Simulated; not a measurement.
# PNO: the cost of one run

All numbers are computed with the Python package of the program. The levels of theory stand in the script.

### Step 1. The structure

Symmetry: I2_12_12_1, No. 24, orthorhombic system. Conventional cell: a = 4.448 Å, b = 4.777 Å, c = 7.004 Å, α = 90.00°, β = 90.00°, γ = 90.00°. P (site symmetry 2) is surrounded by 2 N at 1.56 Å and 2 O at 1.59 Å. N (site symmetry 2) has 2 P at 1.56 Å as nearest neighbours. O (site symmetry 2) is surrounded by 2 P at 1.59 Å.

No structure file is read: the coordinates are typed or built in the script.

### Step 2. Script

File xc_pno.py:

```python
"""Functional comparison for PNO (totals differ with the potentials too)."""

import warnings

import dft


def main() -> None:
    warnings.simplefilter("ignore", dft.DeckWarning)

    lattice = dft.Lattice.of(
        (-2.223785, 2.388565, 3.502183),
        (2.223785, -2.388565, 3.502183),
        (2.223785, 2.388565, -3.502183),
    )
    sites = [
        ("P", (0.61083, 0.86083, 0.75)),
        ("P", (0.88917, 0.63917, 0.25)),
        ("N", (0.75, 0.892038, 0.142038)),
        ("N", (0.25, 0.607962, 0.357962)),
        ("O", (0.872881, 0.75, 0.622881)),
        ("O", (0.627119, 0.25, 0.877119)),
    ]
    xtal = dft.Crystal(lattice=lattice)
    for symbol, position in sites:
        xtal = xtal.atom(symbol, position)

    job = (
        xtal.calculation()
        .basis(420)
        .kpoints(6)
        .occupations(dft.OccupationsMethod.FIXED)
        .stress()
        .band_table()
    )

    rows = []
    for value in ["pbesol", "lda", "blyp"]:
        summary = job.functional(value).run().report
        rows.append((value, summary["free_energy_ev"] / len(summary["lattice"]["sites"]), summary["n_iterations"], sum(summary["stress_gpa"][i][i] for i in range(3)) / 3, summary["gap_by_band_count_ev"], summary["n_kpoints"]))

    print("  functional   F/atom (eV)    iterations       P (GPa)  gap by band count (eV)      k-points")
    for row in rows:
        print(f"{str(row[0]):>12s}  {row[1]:12.5f}  {row[2]:12d}  {row[3]:12.3f}  {row[4]:22.3f}  {row[5]:12d}")


if __name__ == "__main__":
    main()
```

### Step 3. The run

On the command line:

```sh
$ python xc_pno.py
```

**Question.** How long does this script take on 1 thread of Arm Neoverse V1, shared host, and how much memory does it need?

About 37 s, with a peak of 0.42 GiB.
